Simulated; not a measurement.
# NaSc: candidate structures, part 3 of 4

2 trial structures of NaSc are relaxed, then compared.

DFT PBE, scalar-relativistic, plane waves, PAW. The steps go on from the part before.

### Step 10. Relaxing cell and atoms (candidate B)

Input file input.yaml:

```yaml
crystal:
  lattice:
    - [6.090587303, 0.0, 0.0]
    - [0.0, 6.090587303, 0.0]
    - [0.0, 0.0, 6.090587303]
  atoms:
    - { symbol: Na, position: [0.1557979518, 0.1557979518, 0.1557979518] }
    - { symbol: Na, position: [0.3442020482, 0.8442020482, 0.6557979518] }
    - { symbol: Na, position: [0.6557979518, 0.3442020482, 0.8442020482] }
    - { symbol: Na, position: [0.8442020482, 0.6557979518, 0.3442020482] }
    - { symbol: Sc, position: [0.8492196876, 0.8492196876, 0.8492196876] }
    - { symbol: Sc, position: [0.6507803124, 0.1507803124, 0.3492196876] }
    - { symbol: Sc, position: [0.3492196876, 0.6507803124, 0.1507803124] }
    - { symbol: Sc, position: [0.1507803124, 0.3492196876, 0.6507803124] }
basis:
  ecutwfc: 420
kpoints:
  mp_grid: { grid: [6, 6, 6] }
hamiltonian:
  xc: pbe
scf:
  occupations: { method: gaussian, width: 0.1 }
output:
  forces: true
  stress: true
  eigenvalues: true
  write_density: true
  write_potential: true
  elf: true
  volumetric_format: npy
relax:
  adjacent_minimum: "off"
  f_tol: 0.01
  max_steps: 80
  cell: { stress_tol: 0.05 }
```

On the command line:

```console
$ dft run input.yaml --threads 1 --pin off --max-ram 2560MiB --backend cpu --events-out ev --progress --plain --runs-dir out
```

Output:

```text
Warning: RAYON_NUM_THREADS=1 ignored (pool sized by the plan → 1); use --threads N
Engine: dft, aarch64-unknown-linux-gnu
Pseudopotentials: kind: paw
Pseudopotential: Na, paw, valence charge 9, recommended cutoff 420 eV (normal), Na.paw
Pseudopotential: Sc, paw, valence charge 11, recommended cutoff 420 eV (normal), Sc.paw
Functional definition: PBE
  parameter kappa = 0.804
  parameter beta = 0.06672455060314922
  exchange = pbe_x(kappa = kappa, mu = beta*pi^2/3)
  correlation = pbe_c(beta = beta)
Crystal: 8 atoms, lattice volume = 225.932 Å³
Basis set: ecut = 420 eV, 4385 PW (Γ), exchange–correlation on 90×90×90 points (8 copies of the dense FFT grid, shifted against one another)
Bands: 48, of which v1, the nominal top of the filled ones, is band 40 counted from 1 (39 counted from 0)
Symmetry: 12 space group operations
Space group: P213 (ITA 198), of the structure as read, at distance tolerance 6.1e-5 Å
k-points: 24 of 216 (time reversal used)
Non-local potential: Na, projectors of the file, l = 0: 3, l = 1: 2, l = 2: 1
Non-local potential: Sc, projectors of the file, l = 0: 3, l = 1: 2, l = 2: 3, l = 3: 1
PAW form: soft (Blöchl's): semilocal exchange-correlation on the pseudo side does not see the compensation charge
PAW one-centre angular grid: Na, 110 points (default); XC on 64 Gauss nodes
PAW one-centre angular grid: Sc, 590 points (default); XC on 64 Gauss nodes
Initial density: superposition of atomic densities (neutral atoms: chi_scale 0, normalization atom), corrected by the library's trained network
Initial wavefunctions: pseudopotential atomic-orbital guess
Functional: x = pbe(κ = 0.804, μ = 0.2195149727645171), c = pbe(β = 0.06672455060314922)
SCF iter   1: F=—  HF=-14484.074627 eV  |F-HF|=—  |Δ(HF+E_count)|=         —  Δρ=4.41e-3  dr2=5.89e-2  ethr=1.77e-3  ⟨swp⟩=7.8  Hψ=4872  notcnv=0
preconditioner: auto → Kerker (q_TF=auto, 2.295 Å⁻¹)  [metal: Δε(μ)=0.014 eV  Ē_g=1.762 eV  σ=0.100 eV  W_gap=0.08  n_scr=32 (ndim 8)  ℏωp=9.9 eV  f_vac=0.000  D(μ)=13.33/eV (n_scr^D=146)]
SCF iter   2: F=—  HF=-14484.073553 eV  |F-HF|=—  |Δ(HF+E_count)|=   1.07e-3  Δρ=2.48e-3  dr2=2.21e-2  ethr=7.36e-5  ⟨swp⟩=1.7  Hψ=1402  notcnv=0
SCF iter   3: F=—  HF=-14484.070924 eV  |F-HF|=—  |Δ(HF+E_count)|=   2.63e-3  Δρ=5.90e-4  dr2=1.23e-3  ethr=2.77e-5  ⟨swp⟩=2.0  Hψ=1349  notcnv=0
SCF iter   4: F=—  HF=-14484.070749 eV  |F-HF|=—  |Δ(HF+E_count)|=   1.75e-4  Δρ=1.90e-4  dr2=1.07e-4  ethr=1.54e-6  ⟨swp⟩=2.2  Hψ=1580  notcnv=0
SCF iter   5: F=—  HF=-14484.070751 eV  |F-HF|=—  |Δ(HF+E_count)|=   2.27e-6  Δρ=6.51e-5  dr2=1.13e-5  ethr=1.34e-7  ⟨swp⟩=2.0  Hψ=1373  notcnv=0
SCF iter   6: F=—  HF=-14484.070685 eV  |F-HF|=—  |Δ(HF+E_count)|=   6.70e-5  Δρ=2.26e-5  dr2=9.62e-7  ethr=1.42e-8  ⟨swp⟩=2.3  Hψ=1908  notcnv=0
SCF iter   7: F=—  HF=-14484.070684 eV  |F-HF|=—  |Δ(HF+E_count)|=   1.11e-7  Δρ=6.67e-6  dr2=1.19e-7  ethr=1.20e-9  ⟨swp⟩=2.0  Hψ=2006  notcnv=0
SCF iter   8: F=-14484.070684 eV  HF=-14484.070684 eV  |F-HF|=1.01e-9  |Δ(HF+E_count)|=   4.00e-9  Δρ=1.67e-6  dr2=6.25e-9  ethr=1.25e-10  ⟨swp⟩=12.5  Hψ=6846  notcnv=0
SCF 1 converged in 8 iterations: F = -14484.070684 eV  dr2 = 6.25e-9
relax step   1: F+E_penalty+E_count = -14484.07068440 eV  Δ(F+E_penalty+E_count) = +0.000e0 eV  max|allowed force component| = 3.673e-3 eV/Å  Δτ_max = 0.0000 Å  P = +0.233 GPa  Ω = 225.932 Å³  (8 SCF iters, dr2 threshold 1.00e-7 eV, accepted)
Crystal: 8 atoms, lattice volume = 227.401 Å³
Basis set: ecut = 420 eV, 4457 PW (Γ), exchange–correlation on 90×90×90 points (8 copies of the dense FFT grid, shifted against one another)
Initial density: handed on by an earlier stage of this run
Initial wavefunctions: those handed on with the density
iter 1 solved again at ethr=1.42e-7 eV; its pass at ethr=3.10e-3 eV (dr2=1.13e-4 eV) is discarded
SCF iter   1: F=—  HF=-14484.072001 eV  |F-HF|=—  |Δ(HF+E_count)|=         —  Δρ=1.53e-4  dr2=1.02e-4  ethr=1.42e-7  ⟨swp⟩=2.3  Hψ=5369  notcnv=0
preconditioner: auto → Kerker (q_TF=auto, 2.292 Å⁻¹)  [metal: Δε(μ)=0.016 eV  Ē_g=1.767 eV  σ=0.100 eV  W_gap=0.09  n_scr=32 (ndim 8)  ℏωp=9.8 eV  f_vac=0.000  D(μ)=14.26/eV (n_scr^D=146)]
SCF iter   2: F=—  HF=-14484.071986 eV  |F-HF|=—  |Δ(HF+E_count)|=   1.52e-5  Δρ=8.59e-5  dr2=3.90e-5  ethr=1.27e-7  ⟨swp⟩=1.0  Hψ=1153  notcnv=0
SCF iter   3: F=—  HF=-14484.071978 eV  |F-HF|=—  |Δ(HF+E_count)|=   8.54e-6  Δρ=1.95e-5  dr2=2.08e-6  ethr=4.87e-8  ⟨swp⟩=2.0  Hψ=1345  notcnv=0
SCF iter   4: F=—  HF=-14484.071977 eV  |F-HF|=—  |Δ(HF+E_count)|=   5.59e-7  Δρ=6.50e-6  dr2=1.61e-7  ethr=2.60e-9  ⟨swp⟩=2.0  Hψ=1354  notcnv=0
iter 5 did not close the SCF: its close was put off for the readings that it lacked (scf_convergence_deferred on its scf_iter line)
SCF iter   5: F=-14484.071977 eV  HF=-14484.071977 eV  |F-HF|=8.65e-9  |Δ(HF+E_count)|=   3.47e-8  Δρ=2.28e-6  dr2=1.77e-8  ethr=2.01e-10  ⟨swp⟩=2.0  Hψ=1374  notcnv=0
SCF iter   6: F=-14484.071977 eV  HF=-14484.071977 eV  |F-HF|=4.07e-10  |Δ(HF+E_count)|=   4.37e-9  Δρ=8.11e-7  dr2=1.04e-9  ethr=2.21e-11  ⟨swp⟩=6.0  Hψ=5909  notcnv=0
SCF 2 converged in 6 iterations: F = -14484.071977 eV  dr2 = 1.04e-9
relax step   2: F+E_penalty+E_count = -14484.07197711 eV  Δ(F+E_penalty+E_count) = -1.293e-3 eV  max|allowed force component| = 2.014e-3 eV/Å  Δτ_max = 0.0021 Å  P = +0.070 GPa  Ω = 227.401 Å³  energy of the carried Pulay correction = -1.175e-4 eV  (6 SCF iters, dr2 threshold 1.36e-7 eV, accepted)
Crystal: 8 atoms, lattice volume = 228.093 Å³
iter 1 solved again at ethr=2.43e-8 eV; its pass at ethr=3.10e-3 eV (dr2=1.95e-5 eV) is discarded
SCF iter   1: F=—  HF=-14484.072151 eV  |F-HF|=—  |Δ(HF+E_count)|=         —  Δρ=7.58e-5  dr2=1.93e-5  ethr=2.43e-8  ⟨swp⟩=3.7  Hψ=5625  notcnv=0
preconditioner: auto → Kerker (q_TF=auto, 2.291 Å⁻¹)  [metal: Δε(μ)=0.017 eV  Ē_g=1.764 eV  σ=0.100 eV  W_gap=0.09  n_scr=32 (ndim 8)  ℏωp=9.8 eV  f_vac=0.000  D(μ)=14.27/eV (n_scr^D=146)]
SCF iter   2: F=—  HF=-14484.072150 eV  |F-HF|=—  |Δ(HF+E_count)|=   4.01e-7  Δρ=4.70e-5  dr2=8.63e-6  ethr=2.41e-8  ⟨swp⟩=1.1  Hψ=1155  notcnv=0
SCF iter   3: F=—  HF=-14484.072077 eV  |F-HF|=—  |Δ(HF+E_count)|=   7.32e-5  Δρ=1.06e-5  dr2=5.10e-7  ethr=1.08e-8  ⟨swp⟩=2.0  Hψ=1343  notcnv=0
SCF iter   4: F=—  HF=-14484.072077 eV  |F-HF|=—  |Δ(HF+E_count)|=   8.73e-8  Δρ=3.19e-6  dr2=2.36e-8  ethr=6.37e-10  ⟨swp⟩=2.0  Hψ=1338  notcnv=0
iter 5 did not close the SCF: its close was put off for the readings that it lacked (scf_convergence_deferred on its scf_iter line)
SCF iter   5: F=-14484.072077 eV  HF=-14484.072077 eV  |F-HF|=3.53e-10  |Δ(HF+E_count)|=   1.34e-9  Δρ=7.67e-7  dr2=2.06e-9  ethr=2.95e-11  ⟨swp⟩=2.0  Hψ=1337  notcnv=0
SCF iter   6: F=-14484.072077 eV  HF=-14484.072077 eV  |F-HF|=7.82e-11  |Δ(HF+E_count)|=  1.64e-11  Δρ=2.76e-7  dr2=1.32e-10  ethr=2.57e-12  ⟨swp⟩=5.7  Hψ=6089  notcnv=0
SCF 3 converged in 6 iterations: F = -14484.072077 eV  dr2 = 1.32e-10
relax step   3: F+E_penalty+E_count = -14484.07207699 eV  Δ(F+E_penalty+E_count) = -9.988e-5 eV  max|allowed force component| = 1.409e-3 eV/Å  Δτ_max = 0.0027 Å  P = -0.000 GPa  Ω = 228.093 Å³  energy of the carried Pulay correction = -1.727e-4 eV  (6 SCF iters, dr2 threshold 1.21e-8 eV, accepted)
Initial wavefunctions: pseudopotential atomic-orbital guess (no wavefunctions were taken with the density)
iter 1 solved again at ethr=2.59e-6 eV; its pass at ethr=3.10e-3 eV (dr2=2.08e-3 eV) is discarded
SCF iter   1: F=—  HF=-14484.072213 eV  |F-HF|=—  |Δ(HF+E_count)|=         —  Δρ=7.86e-5  dr2=3.38e-7  ethr=2.59e-6  ⟨swp⟩=3.8  Hψ=7311  notcnv=0
eigensolver tolerance schedule: the retry pair's looser diagonalisation over-reported the residual by 6136.22 of it (diagonalisation noise at an unbounded share of the residual, at the tolerance the schedule requests for it); recorded, not acted on — ethr = c·dr2/N_el stays at c = 1.0e-1
preconditioner: auto → Kerker (q_TF=auto, 2.291 Å⁻¹)  [metal: Δε(μ)=0.017 eV  Ē_g=1.764 eV  σ=0.100 eV  W_gap=0.10  n_scr=32 (ndim 8)  ℏωp=9.8 eV  f_vac=0.000  D(μ)=14.26/eV (n_scr^D=146)]
SCF iter   2: F=—  HF=-14484.072219 eV  |F-HF|=—  |Δ(HF+E_count)|=   5.88e-6  Δρ=3.98e-5  dr2=8.77e-8  ethr=4.23e-10  ⟨swp⟩=3.2  Hψ=2354  notcnv=0
SCF iter   3: F=—  HF=-14484.072245 eV  |F-HF|=—  |Δ(HF+E_count)|=   2.58e-5  Δρ=4.31e-6  dr2=8.28e-9  ethr=1.10e-10  ⟨swp⟩=3.0  Hψ=2248  notcnv=0
SCF iter   4: F=—  HF=-14484.072245 eV  |F-HF|=—  |Δ(HF+E_count)|=   2.55e-7  Δρ=6.52e-7  dr2=1.03e-9  ethr=1.03e-11  ⟨swp⟩=2.5  Hψ=1684  notcnv=0
iter 5 did not close the SCF: its close was put off for the readings that it lacked (scf_convergence_deferred on its scf_iter line)
SCF iter   5: F=-14484.072245 eV  HF=-14484.072245 eV  |F-HF|=1.46e-11  |Δ(HF+E_count)|=  6.06e-10  Δρ=8.57e-8  dr2=2.27e-11  ethr=1.29e-12  ⟨swp⟩=3.1  Hψ=2207  notcnv=0
SCF iter   6: F=-14484.072245 eV  HF=-14484.072245 eV  |F-HF|=9.09e-12  |Δ(HF+E_count)|=    0.00e0  Δρ=4.66e-8  dr2=4.51e-12  ethr=1.00e-12  ⟨swp⟩=5.7  Hψ=4774  notcnv=0
SCF 4 converged in 6 iterations: F = -14484.072245 eV  dr2 = 4.51e-12
relax step   4: F+E_penalty+E_count = -14484.07224495 eV  Δ(F+E_penalty+E_count) = -1.680e-4 eV  max|allowed force component| = 1.409e-3 eV/Å  Δτ_max = 0.0000 Å  P = -0.001 GPa  Ω = 228.093 Å³  stress off target by 6.49e-4 GPa  SCF on the basis re-selected at this cell (its energy is not comparable with the rows above)  (6 SCF iters)
basis re-selected at this cell: Δ(F+E_penalty+E_count) = -1.680e-4 eV, ΔP = -0.000 GPa vs the last step (what re-selecting the basis moved, of the pressure what is left beyond the Pulay correction that the steps carried, after the strain that the cell walked since its last selection, with what the two solves' SCF thresholds leave and, on support functions, any second-order correction that the steps lacked; it is no measure of the basis error at this ecutwfc). This SCF's stress stands 6.49e-4 GPa from its target on what of the cell is left free (relax.cell.stress_tol is 5.00e-2 GPa) and its largest allowed force component is 1.41e-3 eV/Å (relax.f_tol is 1.00e-2 eV/Å): within both
SCF converged after 6 iterations
Free energy (F): -14484.072245 eV
Harris-Foulkes:  -14484.072245 eV  (|F-HF|=9.09e-12)
Internal energy: -14484.000965 eV  (E = F + TS)
E sigma→0 (E₀):  -14484.036605 eV
Entropy (-TS):   -0.071280 eV (-8.910 meV/atom)
Fermi energy:    5.312324 eV
--- Per-component energies (eV) ---
  E_band       = -1685.279760
  E_kinetic    = 1513.529388
  E_local      = -9138.837720  (includes V_loc(G=0)·N_el)
  E_nonlocal   = 797.852373
  E_hartree    = 3235.826620
  E_xc         = -565.583771
  E_vxc        = -706.696748  (∫ρ·V_xc dr)
  E_paw        = -4874.311489  (= ΣΔE_a)
  E_vpaw       = -622.780397  (= ΣTr[D̂ρ^β])
  E_aug_tail   = -0.000020  (compensation charges beyond the density's cutoff)
  E_ewald      = -5452.476346
  E_smearing   = -0.071280  (= −TS)
  E_closure    = 0.000000  (closes the sum)
  Σ components = -14484.072245   (vs F -14484.072245, Δ=0.00e0)
--- Forces (eV/Å), atoms counted from 1 ---
  atom   1  Na    -0.00053354    -0.00053354    -0.00053354
  atom   2  Na     0.00053354     0.00053354    -0.00053354
  atom   3  Na    -0.00053354     0.00053354     0.00053354
  atom   4  Na     0.00053354    -0.00053354     0.00053354
  atom   5  Sc    -0.00140854    -0.00140854    -0.00140854
  atom   6  Sc     0.00140854     0.00140854    -0.00140854
  atom   7  Sc    -0.00140854     0.00140854     0.00140854
  atom   8  Sc     0.00140854    -0.00140854     0.00140854
  max |Σ_I F_I| component: 1.67e-17 eV/Å
--- Stress (GPa, compression-positive) ---
       -0.000649       0.000000       0.000000
       -0.000000      -0.000649       0.000000
        0.000000       0.000000      -0.000649
  P = ⅓ Tr σ = -0.0006 GPa (-0.006 kbar)
--- Band table (eV; the first three rows and the last of 24) ---
  k-point 0: bands = ["-46.6268", "-46.6255", "-46.6255", "-46.6255", "-45.1689", "-45.1635", "-45.1635", "-45.1635", "-23.8383", "-23.8383", "-23.8383", "-23.8132", "-23.7502", "-23.7502", "-23.7502", "-23.7265", "-23.7265", "-23.7171", "-23.7171", "-23.7171", "-18.5701", "-18.5701", "-18.5701", "-18.5667", "-18.5667", "-18.5667", "-18.5594", "-18.5594", "-18.5563", "-18.5536", "-18.5536", "-18.5536", "0.9284", "4.3944", "4.3944", "4.3944", "4.6764", "4.6764", "4.6764", "5.3645", "5.3645", "5.3645", "5.7574", "5.8057", "5.8057", "5.8057", "5.9146", "5.9146"]
  k-point 1: bands = ["-46.6267", "-46.6257", "-46.6254", "-46.6254", "-45.1687", "-45.1644", "-45.1634", "-45.1630", "-23.8409", "-23.8389", "-23.8341", "-23.8145", "-23.7549", "-23.7518", "-23.7436", "-23.7262", "-23.7248", "-23.7187", "-23.7184", "-23.7164", "-18.5718", "-18.5705", "-18.5691", "-18.5678", "-18.5674", "-18.5638", "-18.5591", "-18.5588", "-18.5569", "-18.5541", "-18.5539", "-18.5538", "1.0511", "3.6483", "4.4512", "4.4567", "4.6902", "4.6961", "5.2159", "5.3196", "5.3304", "5.4372", "5.5664", "5.5972", "5.7856", "5.9439", "6.0378", "6.0467"]
  k-point 2: bands = ["-46.6265", "-46.6259", "-46.6254", "-46.6253", "-45.1679", "-45.1656", "-45.1632", "-45.1628", "-23.8418", "-23.8401", "-23.8287", "-23.8179", "-23.7572", "-23.7549", "-23.7361", "-23.7256", "-23.7216", "-23.7214", "-23.7206", "-23.7168", "-18.5726", "-18.5714", "-18.5701", "-18.5688", "-18.5654", "-18.5610", "-18.5598", "-18.5582", "-18.5568", "-18.5551", "-18.5545", "-18.5544", "1.4134", "2.7648", "4.5760", "4.5816", "4.7349", "4.7609", "5.2344", "5.2815", "5.4115", "5.4972", "5.5145", "5.6285", "5.6316", "6.0275", "6.1892", "6.2347"]
  k-point 23: bands = ["-46.6258", "-46.6258", "-46.6258", "-46.6258", "-45.1649", "-45.1649", "-45.1649", "-45.1649", "-23.8327", "-23.8327", "-23.8327", "-23.8327", "-23.7466", "-23.7466", "-23.7466", "-23.7466", "-23.7159", "-23.7159", "-23.7159", "-23.7159", "-18.5726", "-18.5726", "-18.5726", "-18.5726", "-18.5601", "-18.5601", "-18.5601", "-18.5601", "-18.5553", "-18.5553", "-18.5553", "-18.5553", "3.5611", "3.5611", "3.5611", "3.5611", "4.1216", "4.1216", "4.1216", "4.1216", "5.6417", "5.6417", "5.6417", "5.6417", "5.9485", "5.9485", "5.9485", "5.9485"]
--- Relaxed structure (3 steps of the walk, 3 accepted, 1 SCFs on fresh bases) ---
  F+E_penalty+E_count = -14484.07224495 eV   max|allowed force component| = 1.409e-3 eV/Å   (the final SCF, on the basis selected at the relaxed cell)
  cell:  # Å, volume = 228.0929 Å³
    - [6.10994416395877, -8.9876730738071e-34, 1.7333369499485123e-33]
    - [-6.419766481290786e-34, 6.10994416395877, -2.728400754548584e-34]
    - [1.6691392851356043e-33, -2.728400754548584e-34, 6.10994416395877]
  atoms:
    - { symbol: Na, position: [0.15560398802779393, 0.15560398802779393, 0.15560398802779393] }
    - { symbol: Na, position: [0.3443960119722061, 0.8443960119722062, 0.655603988027794] }
    - { symbol: Na, position: [0.655603988027794, 0.3443960119722061, 0.8443960119722062] }
    - { symbol: Na, position: [0.8443960119722062, 0.655603988027794, 0.3443960119722061] }
    - { symbol: Sc, position: [0.8494505871840032, 0.8494505871840032, 0.8494505871840032] }
    - { symbol: Sc, position: [0.6505494128159969, 0.15054941281599685, 0.34945058718400324] }
    - { symbol: Sc, position: [0.34945058718400324, 0.6505494128159969, 0.15054941281599685] }
    - { symbol: Sc, position: [0.15054941281599685, 0.34945058718400324, 0.6505494128159969] }
```

It took 2 min on 1 thread of Arm Neoverse V1, shared host; peak memory 0.53 GiB.

Relaxation path:

| step | energy from step 1 (eV/cell) | largest force component (eV/Å) | pressure (GPa) | volume (Å³) |
| --- | --- | --- | --- | --- |
| 1 | 0.0000 | 0.0037 | 0.23 | 225.93 |
| 2 | -0.0013 | 0.0020 | 0.07 | 227.40 |
| 3 | -0.0014 | 0.0014 | 0.00 | 228.09 |
| 4 | -0.0016 | 0.0014 | 0.00 | 228.09 |

Step 1 is the start. Step 4 repeats the geometry before it on a plane-wave basis chosen anew for that cell, so its energy need not be comparable with the rows above.

|  | before | after | change |
| --- | --- | --- | --- |
| a (Å) | 6.091 | 6.110 | +0.3 % |
| b (Å) | 6.091 | 6.110 | +0.3 % |
| c (Å) | 6.091 | 6.110 | +0.3 % |
| volume (Å³/atom) | 28.24 | 28.51 | +1.0 % |
| shortest distance (Å) | 3.234 | 3.240 | +0.2 % |
| space group (0.01 Å) | P2_13 | P2_13 | same |

Forces and stress were held to the start's 12 operations: a distortion of lower symmetry was not tested.

Density in a lattice plane of the grid's cell (edges 6.11 and 6.11 Å, at 0.151 of the third edge), which holds Na and Sc.

Values in e/Å³, 12 rows by 12 columns:
```
 0.07  0.07  0.06  0.05  0.05  0.04  0.04  0.05  0.06  0.06  0.07  0.07
 0.08  0.08  0.07  0.06  0.05  0.05  0.05  0.06  0.06  0.07  0.07  0.08
 0.09  0.10  0.09  0.07  0.06  0.05  0.05  0.06  0.07  0.07  0.08  0.09
 0.10  0.12  0.13  0.09  0.07  0.06  0.06  0.06  0.07  0.08  0.09  0.09
 0.09  0.10  0.10  0.09  0.08  0.07  0.07  0.08  0.09  0.10  0.09  0.09
 0.07  0.07  0.07  0.07  0.08  0.08  0.12  0.34  0.57  0.23  0.11  0.08
 0.06  0.06  0.06  0.06  0.08  0.09  0.36  3.29  5.29  1.65  0.15  0.07
 0.06  0.07  0.09  0.07  0.07  0.09  0.56  5.30  7.23  2.88  0.18  0.07
 0.07  0.85  2.78  0.40  0.07  0.07  0.21  1.68  2.87  0.82  0.11  0.06
 0.15  6.69 18.21  2.78  0.09  0.06  0.08  0.14  0.19  0.12  0.07  0.06
 0.09  2.05  6.69  0.84  0.06  0.05  0.06  0.06  0.07  0.07  0.07  0.06
 0.06  0.10  0.15  0.07  0.05  0.04  0.05  0.05  0.06  0.06  0.06  0.06
```
Columns run along the first of these edges and rows up along the second, over one cell in 12 and 12 even steps from the bottom left corner. Atoms in the plane (fractional): Na at (0.16, 0.16), Sc at (0.65, 0.35).

ELF in the same plane.

Ten even steps from ' ' (0.03) to '@' (0.79):
```
++--..      ..::==++++==--::........::--++******
##**++==----==++++++++==::..        ..::==++**##
##**++========++++++++==::..        ..::==****##
**==--::::::--====++++==--..        ..--++######
++--..........::==++++++==::......::--++##%%%%##
==::..      ....--++****++==------==**%%@@@@@@##
==..          ..--++******++++++++**%%@@@@@@@@##
==::..      ..::==**##**++==--::--==**%%@@@@@@##
++::..    ....--++****++::..      ..::==##%%%%##
++--::....::--++**##++::....::--==--....--**####
**==--::--==++**##**--....==%%@@@@%%++....::++**
++==::::::--==****++::  --%%%%**++%%%%==  ..--++
--..        ..--++==..  ==%%##::..**@@++    ::--
      ......    ::--..  --%%@@**++%%%%==    ::::
  ..++####**::    ::..  ..++%%@@@@%%++::  ..::  
  ==##++++****..  ..::..  ..::====::..  ..::::  
  ++**==::++##::  ..--::..          ..::--==::  
  --##****##**..  ..--==--::::....::--++****--  
    --++**++::    ::==++====------==++******++::
..              ..--++++====--------==++******==
```
Columns run along the first of these edges and rows up along the second, over one cell in 24 and 20 even steps from the bottom left corner. Atoms in the plane (fractional): Na at (0.16, 0.16), Sc at (0.65, 0.35).

Both are smooth fields of the valence electrons: close to the nuclei they are not physical.

Maxima of ELF outside the ion cores: 0.80 between the atoms, 2.1 Å from Sc.

(Part 3 of 4 ends here.)
